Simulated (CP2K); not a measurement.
**C2H6Se (dimethyl selenide), step by step**

We compute a series of 8 runs (HF/TZVP-MOLOPT-PBE0-GTH, UHF/TZVP-MOLOPT-PBE0-GTH) of C2H6Se. The setting varied is the cutoff. 

The results are computed with CP2K 2026.2.

8 further runs of the same task are left out: 8 set aside as unsound or not needed.

### 1 The structure to begin with

The species is C2H6Se (9 atoms), meant as a singlet with charge 0. SMILES: `C[Se]C`. Geometry: relaxed at PBE0-D4/def2-TZVP.

Bond lengths: C1–Se2 1.940 Å, Se2–C3 1.940 Å, C1–H4 1.090 Å, C1–H5 1.089 Å, C1–H6 1.090 Å, C3–H7 1.090 Å, C3–H8 1.090 Å, C3–H9 1.089 Å. Some angles: C1–Se2–C3 96.9°, Se2–C1–H4 110.4°, Se2–C1–H5 107.0°, Se2–C1–H6 110.4°, Se2–C3–H7 110.4°, Se2–C3–H8 110.4°, Se2–C3–H9 107.0°, H4–C1–H5 109.3°, H4–C1–H6 110.4°, H5–C1–H6 109.3°.

### 2 Energy and gradient at HF/TZVP-MOLOPT-PBE0-GTH (core potential, admm exchange PBEX, admm type ADMM2) (run 1)

Contents of run.inp:

```
&GLOBAL
    PROJECT run
    RUN_TYPE ENERGY_FORCE
    PRINT_LEVEL MEDIUM
&END GLOBAL
&FORCE_EVAL
    METHOD QS
    &DFT
        BASIS_SET_FILE_NAME BASIS_MOLOPT_UZH
        BASIS_SET_FILE_NAME BASIS_ADMM_UZH
        POTENTIAL_FILE_NAME POTENTIAL_UZH
        ! Quickstep
        &QS
            METHOD GPW
            EPS_DEFAULT 1.0E-10
        &END QS
        &MGRID
            CUTOFF 350
            REL_CUTOFF 50
            NGRIDS 4
        &END MGRID
        ! cluster boundary conditions
        &POISSON
            PERIODIC NONE
            POISSON_SOLVER MULTIPOLE
        &END POISSON
        ! self-consistent field
        &SCF
            SCF_GUESS ATOMIC
            EPS_SCF 1.0E-06
            MAX_SCF 80
            ADDED_MOS 10
            &DIAGONALIZATION
                ALGORITHM STANDARD
            &END DIAGONALIZATION
            &MIXING
                METHOD DIRECT_P_MIXING
                ALPHA 0.4
            &END MIXING
        &END SCF
        &XC
            &XC_FUNCTIONAL NONE
            &END XC_FUNCTIONAL
            ! exact exchange
            &HF
                FRACTION 1
                &SCREENING
                    EPS_SCHWARZ 1.0E-09
                &END SCREENING
                &MEMORY
                    MAX_MEMORY 1750
                &END MEMORY
            &END HF
        &END XC
        &AUXILIARY_DENSITY_MATRIX_METHOD
            ADMM_TYPE ADMM2
            EXCH_CORRECTION_FUNC PBEX
        &END AUXILIARY_DENSITY_MATRIX_METHOD
        &PRINT
            &MOMENTS
                PERIODIC F
                REFERENCE COM
                MAX_MOMENT 1
            &END MOMENTS
            &MO ON
                ENERGIES T
                OCCUPATION_NUMBERS T
                NDIGITS 6
                &EACH
                    QS_SCF 0
                &END EACH
                ADD_LAST NUMERIC
            &END MO
            &HIRSHFELD OFF
            &END HIRSHFELD
        &END PRINT
    &END DFT
    ! structure
    &SUBSYS
        &CELL
            ABC 9.9 10 10.7
            PERIODIC NONE
        &END CELL
        &COORD
            C     -0.594400     0.668400    -1.138000
            Se     1.137100     0.569700    -0.268200
            C      0.625700    -0.672800     1.131400
            H     -0.892600    -0.313800    -1.503200
            H     -0.489400     1.349300    -1.982000
            H     -1.343000     1.060700    -0.450400
            H     -0.158200    -0.242200     1.753800
            H      0.291600    -1.615500     0.699100
            H      1.511500    -0.850200     1.740300
        &END COORD
        &TOPOLOGY
            &CENTER_COORDINATES
            &END CENTER_COORDINATES
        &END TOPOLOGY
        &KIND C
            BASIS_SET ORB TZVP-MOLOPT-PBE0-GTH-q4
            BASIS_SET AUX_FIT admm-dzp-q4
            POTENTIAL GTH-PBE0-q4
        &END KIND
        &KIND Se
            BASIS_SET ORB TZVP-MOLOPT-PBE0-GTH-q6
            BASIS_SET AUX_FIT admm-dzp-q6
            POTENTIAL GTH-PBE0-q6
        &END KIND
        &KIND H
            BASIS_SET ORB TZVP-MOLOPT-PBE0-GTH-q1
            BASIS_SET AUX_FIT admm-dzp-q1
            POTENTIAL GTH-PBE0-q1
        &END KIND
    &END SUBSYS
    &PRINT
        &FORCES ON
        &END FORCES
    &END PRINT
&END FORCE_EVAL
```

Launch:

```bash
$ OMP_NUM_THREADS=2 cp2k.psmp run.inp > run.out
```

Output:

```text
CP2K| version string:                                       CP2K version 2026.2
[...]
 GLOBAL| Method name                                                        CP2K
[...]
 GLOBAL| Run type                                                   ENERGY_FORCE
[...]
 DFT| Spin restricted Kohn-Sham (RKS) calculation                            RKS
 DFT| Multiplicity                                                             1
[...]
 DFT| Charge                                                                   0
[...]
 QS| Method:                                                                 GPW
[...]
 QS| Density cutoff [a.u.]:                                                175.0
[...]
 QS| Relative density cutoff [a.u.]:                                        25.0
[...]
                             - Atoms:                                          9
[...]
                             - Spherical basis functions:                     87
[...]
 Number of electrons:                                                         20
[...]
     1 P_Mix/Diag. 0.40E+00   10.8     1.08420476       -21.8562941997 -2.19E+01
[...]
    18 DIIS/Diag.  0.20E-06    6.7     0.00000035       -23.6793343677 -6.79E-13
  *** SCF run converged in    18 steps ***
[...]
  Overlap energy of the core charge distribution:               0.00000216971992
  Self energy of the core charge distribution:                -55.14180893021357
  Core Hamiltonian energy:                                     15.55634255439970
  Hartree energy:                                              22.87181896246041
  Exchange-correlation energy:                                 -0.14771398180616
  Hartree-Fock Exchange energy:                                -6.81797514228662
  Total energy:                                               -23.67933436772632
[...]
  Dipole moment [Debye]
    X= -0.1308976E+01 Y= -0.6734671E+00 Z=  0.3064033E+00  Total=      1.5036155
  Decoupling Energy:                                               0.0000028042
 ENERGY| Total FORCE_EVAL ( QS ) energy [hartree]            -23.679334367726604
 FORCES| Atomic forces [hartree/bohr]
 FORCES|   Atom     x               y               z               |f|
 FORCES|      1 -6.12228369E-03  1.04576269E-03 -3.86958046E-03   7.31776127E-03
 FORCES|      2  7.98091998E-03  4.07141331E-03 -1.88646124E-03   9.15588477E-03
 FORCES|      3 -1.12503795E-03 -4.64704342E-03  5.60062214E-03   7.36394536E-03
 FORCES|      4 -3.96419541E-05 -2.45071653E-03 -4.77403790E-04   2.49709780E-03
 FORCES|      5  2.80662294E-04  1.88062032E-03 -2.32574053E-03   3.00409273E-03
 FORCES|      6 -1.13227599E-03  8.47426847E-04  2.00907482E-03   2.45694176E-03
 FORCES|      7 -1.68651795E-03  1.53127529E-03  8.70772638E-04   2.43872750E-03
 FORCES|      8 -5.96743650E-04 -1.73035792E-03 -1.61140259E-03   2.43861843E-03
 FORCES|      9  2.45408346E-03 -5.18964257E-04  1.69266603E-03   3.02604822E-03
 FORCES| Sum     1.31645536E-05  2.94163394E-05  2.54701446E-06
 FORCES| Total atomic force                                       3.23282195E-05
[...]
```

Run time: 3.1 min. Hardware: 2 threads of Intel Xeon at 2.50GHz (Skylake/Cascade Lake), shared host; peak memory 1.1 GiB.

### 3 The doublet cation: energy and forces at UHF/TZVP-MOLOPT-PBE0-GTH (core potential, admm exchange PBEX, admm type ADMM2) (run 2)

Contents of job.inp:

```
&GLOBAL
 PROJECT_NAME job
 RUN_TYPE ENERGY_FORCE
 PRINT_LEVEL MEDIUM
&END GLOBAL
&FORCE_EVAL
 METHOD QUICKSTEP
 &DFT
  BASIS_SET_FILE_NAME BASIS_MOLOPT_UZH
  BASIS_SET_FILE_NAME BASIS_ADMM_UZH
  POTENTIAL_FILE_NAME POTENTIAL_UZH
  CHARGE 1
  MULTIPLICITY 2
  SPIN_POLARIZED T
  ! Quickstep
  &QS
   METHOD GPW
   EPS_DEFAULT 1.0E-10
  &END QS
  &MGRID
   CUTOFF 350
   REL_CUTOFF 50
   NGRIDS 4
  &END MGRID
  &POISSON
   PERIODIC NONE
   POISSON_SOLVER MULTIPOLE
  &END POISSON
  ! SCF settings
  &SCF
   SCF_GUESS ATOMIC
   EPS_SCF 1.0E-06
   MAX_SCF 40
   &OT ON
    MINIMIZER DIIS
    PRECONDITIONER FULL_ALL
   &END OT
   &OUTER_SCF
    EPS_SCF 1.0E-06
    MAX_SCF 5
   &END OUTER_SCF
  &END SCF
  ! exchange and correlation
  &XC
   &XC_FUNCTIONAL NONE
   &END XC_FUNCTIONAL
   &HF
    FRACTION 1
    &SCREENING
     EPS_SCHWARZ 1.0E-09
     SCREEN_ON_INITIAL_P F
    &END SCREENING
    &INTERACTION_POTENTIAL
     POTENTIAL_TYPE COULOMB
    &END INTERACTION_POTENTIAL
    &MEMORY
     MAX_MEMORY 1750
    &END MEMORY
   &END HF
  &END XC
  &AUXILIARY_DENSITY_MATRIX_METHOD
   ADMM_TYPE ADMM2
   EXCH_CORRECTION_FUNC PBEX
  &END AUXILIARY_DENSITY_MATRIX_METHOD
  &PRINT
   &MOMENTS
    PERIODIC F
    REFERENCE COM
    MAX_MOMENT 1
   &END MOMENTS
   &MO_CUBES
    NLUMO 1
    NHOMO -1
    WRITE_CUBE F
   &END MO_CUBES
   &HIRSHFELD OFF
   &END HIRSHFELD
  &END PRINT
 &END DFT
 &SUBSYS
  &CELL
   ABC [angstrom] 9.9 10 10.7
   PERIODIC NONE
  &END CELL
  &COORD
   C     -0.594400     0.668400    -1.138000
   Se     1.137100     0.569700    -0.268200
   C      0.625700    -0.672800     1.131400
   H     -0.892600    -0.313800    -1.503200
   H     -0.489400     1.349300    -1.982000
   H     -1.343000     1.060700    -0.450400
   H     -0.158200    -0.242200     1.753800
   H      0.291600    -1.615500     0.699100
   H      1.511500    -0.850200     1.740300
  &END COORD
  &TOPOLOGY
   &CENTER_COORDINATES
   &END CENTER_COORDINATES
  &END TOPOLOGY
  &KIND C
   BASIS_SET ORB TZVP-MOLOPT-PBE0-GTH-q4
   BASIS_SET AUX_FIT admm-dzp-q4
   POTENTIAL GTH-PBE0-q4
  &END KIND
  &KIND Se
   BASIS_SET ORB TZVP-MOLOPT-PBE0-GTH-q6
   BASIS_SET AUX_FIT admm-dzp-q6
   POTENTIAL GTH-PBE0-q6
  &END KIND
  &KIND H
   BASIS_SET ORB TZVP-MOLOPT-PBE0-GTH-q1
   BASIS_SET AUX_FIT admm-dzp-q1
   POTENTIAL GTH-PBE0-q1
  &END KIND
 &END SUBSYS
 &PRINT
  &FORCES ON
  &END FORCES
 &END PRINT
&END FORCE_EVAL
```

Launch:

```bash
$ OMP_NUM_THREADS=2 cp2k.psmp -i job.inp > job.out 2>&1
```

Output (excerpt; [...] marks lines left out):

```text
CP2K| version string:                                       CP2K version 2026.2
[...]
 GLOBAL| Method name                                                        CP2K
[...]
 GLOBAL| Run type                                                   ENERGY_FORCE
[...]
 DFT| Spin unrestricted (spin-polarized) Kohn-Sham calculation               UKS
 DFT| Multiplicity                                                             2
[...]
 DFT| Charge                                                                   1
[...]
 QS| Method:                                                                 GPW
[...]
 QS| Density cutoff [a.u.]:                                                175.0
[...]
 QS| Relative density cutoff [a.u.]:                                        25.0
[...]
                             - Atoms:                                          9
[...]
                             - Spherical basis functions:                     87
[...]
 Number of electrons:                                                         10
[...]
     1 OT DIIS     0.15E+00   13.7     0.08720952       -21.2985661471 -2.13E+01
[...]
    24 OT DIIS     0.15E+00   13.0     0.00000085       -23.4056795728 -8.93E-10
  *** SCF run converged in    24 steps ***
[...]
  Overlap energy of the core charge distribution:               0.00000216971992
  Self energy of the core charge distribution:                -55.14180893021357
  Core Hamiltonian energy:                                     15.28433546589210
  Hartree energy:                                              23.16463169308337
  Exchange-correlation energy:                                 -0.14895221374427
  Hartree-Fock Exchange energy:                                -6.56388775748879
  Total energy:                                               -23.40567957275124
[...]
  Dipole moment [Debye]
    X= -0.1880531E+01 Y= -0.9569902E+00 Z=  0.4417070E+00  Total=      2.1557674
[...]
 WARNING : did not converge in ot_eigensolver
 number of iterations          299  exceeded maximum
 current gradient / target gradient   1.9802639398675676E-005  /    1.0000000000000001E-005
[...]
 HOMO - LUMO gap [eV] :   11.655282
[...]
 ENERGY| Total FORCE_EVAL ( QS ) energy [hartree]            -23.405679573213153
[...]
```

Run time: 5.8 min. Hardware: 2 threads of Intel Xeon at 2.50GHz (Skylake/Cascade Lake), shared host; peak memory 1.4 GiB.

Run 3 isn't shown in full; the table further down has it.

### 4 The doublet cation: energy and gradient at UHF/TZVP-MOLOPT-PBE0-GTH (core potential, admm exchange PBEX, admm type ADMM2) (run 4)

Contents of qs.inp:

```
&GLOBAL
    PROJECT_NAME qs
    RUN_TYPE ENERGY_FORCE
    PRINT_LEVEL MEDIUM
&END GLOBAL

&FORCE_EVAL
    METHOD QS
    &DFT
        BASIS_SET_FILE_NAME BASIS_MOLOPT_UZH
        BASIS_SET_FILE_NAME BASIS_ADMM_UZH
        POTENTIAL_FILE_NAME POTENTIAL_UZH
        CHARGE 1
        MULTIPLICITY 2
        UKS T
        &QS
            METHOD GPW
            EPS_DEFAULT 1.0E-10
        &END QS
        &MGRID
            CUTOFF 450
            REL_CUTOFF 50
            NGRIDS 4
        &END MGRID
        &POISSON
            PERIODIC NONE
            POISSON_SOLVER MULTIPOLE
        &END POISSON
        &SCF
            SCF_GUESS ATOMIC
            EPS_SCF 1.0E-06
            MAX_SCF 40
            &OT
                MINIMIZER DIIS
                PRECONDITIONER FULL_ALL
            &END OT
            &OUTER_SCF
                EPS_SCF 1.0E-06
                MAX_SCF 5
            &END OUTER_SCF
        &END SCF
        &XC
            &XC_FUNCTIONAL NONE
            &END XC_FUNCTIONAL
            &HF
                FRACTION 1
                &SCREENING
                    EPS_SCHWARZ 1.0E-09
                &END SCREENING
                &MEMORY
                    MAX_MEMORY 1750
                &END MEMORY
            &END HF
        &END XC
        &AUXILIARY_DENSITY_MATRIX_METHOD
            ADMM_TYPE ADMM2
            EXCH_CORRECTION_FUNC PBEX
        &END AUXILIARY_DENSITY_MATRIX_METHOD
        &PRINT
            &MOMENTS
                PERIODIC F
                REFERENCE COM
                MAX_MOMENT 1
            &END MOMENTS
            &MO_CUBES
                NLUMO 1
                NHOMO -1
                WRITE_CUBE F
            &END MO_CUBES
            &HIRSHFELD OFF
            &END HIRSHFELD
        &END PRINT
    &END DFT
    &SUBSYS
        &CELL
            ABC 9.9 10 10.7
            PERIODIC NONE
        &END CELL
        &COORD
            C     -0.594400     0.668400    -1.138000
            Se     1.137100     0.569700    -0.268200
            C      0.625700    -0.672800     1.131400
            H     -0.892600    -0.313800    -1.503200
            H     -0.489400     1.349300    -1.982000
            H     -1.343000     1.060700    -0.450400
            H     -0.158200    -0.242200     1.753800
            H      0.291600    -1.615500     0.699100
            H      1.511500    -0.850200     1.740300
        &END COORD
        &TOPOLOGY
            &CENTER_COORDINATES
            &END CENTER_COORDINATES
        &END TOPOLOGY
        &KIND C
            BASIS_SET ORB TZVP-MOLOPT-PBE0-GTH-q4
            BASIS_SET AUX_FIT admm-dzp-q4
            POTENTIAL GTH-PBE0-q4
        &END KIND
        &KIND Se
            BASIS_SET ORB TZVP-MOLOPT-PBE0-GTH-q6
            BASIS_SET AUX_FIT admm-dzp-q6
            POTENTIAL GTH-PBE0-q6
        &END KIND
        &KIND H
            BASIS_SET ORB TZVP-MOLOPT-PBE0-GTH-q1
            BASIS_SET AUX_FIT admm-dzp-q1
            POTENTIAL GTH-PBE0-q1
        &END KIND
    &END SUBSYS
    &PRINT
        &FORCES ON
        &END FORCES
    &END PRINT
&END FORCE_EVAL
```

Launch:

```bash
$ OMP_NUM_THREADS=2 cp2k.psmp qs.inp > qs.out
```

Output (excerpt; [...] marks lines left out):

```text
CP2K| version string:                                       CP2K version 2026.2
[...]
 GLOBAL| Method name                                                        CP2K
[...]
 GLOBAL| Run type                                                   ENERGY_FORCE
[...]
 DFT| Spin unrestricted (spin-polarized) Kohn-Sham calculation               UKS
 DFT| Multiplicity                                                             2
[...]
 DFT| Charge                                                                   1
[...]
 QS| Method:                                                                 GPW
[...]
 QS| Density cutoff [a.u.]:                                                225.0
[...]
 QS| Relative density cutoff [a.u.]:                                        25.0
[...]
                             - Atoms:                                          9
[...]
                             - Spherical basis functions:                     87
[...]
 Number of electrons:                                                         10
[...]
     1 OT DIIS     0.15E+00   14.7     0.08720912       -21.2985799711 -2.13E+01
[...]
    24 OT DIIS     0.15E+00   15.8     0.00000085       -23.4056846501 -9.01E-10
  *** SCF run converged in    24 steps ***
[...]
  Overlap energy of the core charge distribution:               0.00000216971992
  Self energy of the core charge distribution:                -55.14180893021357
  Core Hamiltonian energy:                                     15.28436895138626
  Hartree energy:                                              23.16460024709017
  Exchange-correlation energy:                                 -0.14896169539460
  Hartree-Fock Exchange energy:                                -6.56388539266820
  Total energy:                                               -23.40568465008001
[...]
  Dipole moment [Debye]
    X= -0.1880540E+01 Y= -0.9570030E+00 Z=  0.4417203E+00  Total=      2.1557833
[...]
 HOMO - LUMO gap [eV] :   11.655278
[...]
 ENERGY| Total FORCE_EVAL ( QS ) energy [hartree]            -23.405684650541954
[...]
```

Run time: 6.6 min. Hardware: 2 threads of Intel Xeon at 2.50GHz (Skylake/Cascade Lake), shared host; peak memory 1.7 GiB.

Runs 5 to 7 aren't shown in full; the table further down has their settings and results.

(Part 1 of 2 ends here.)
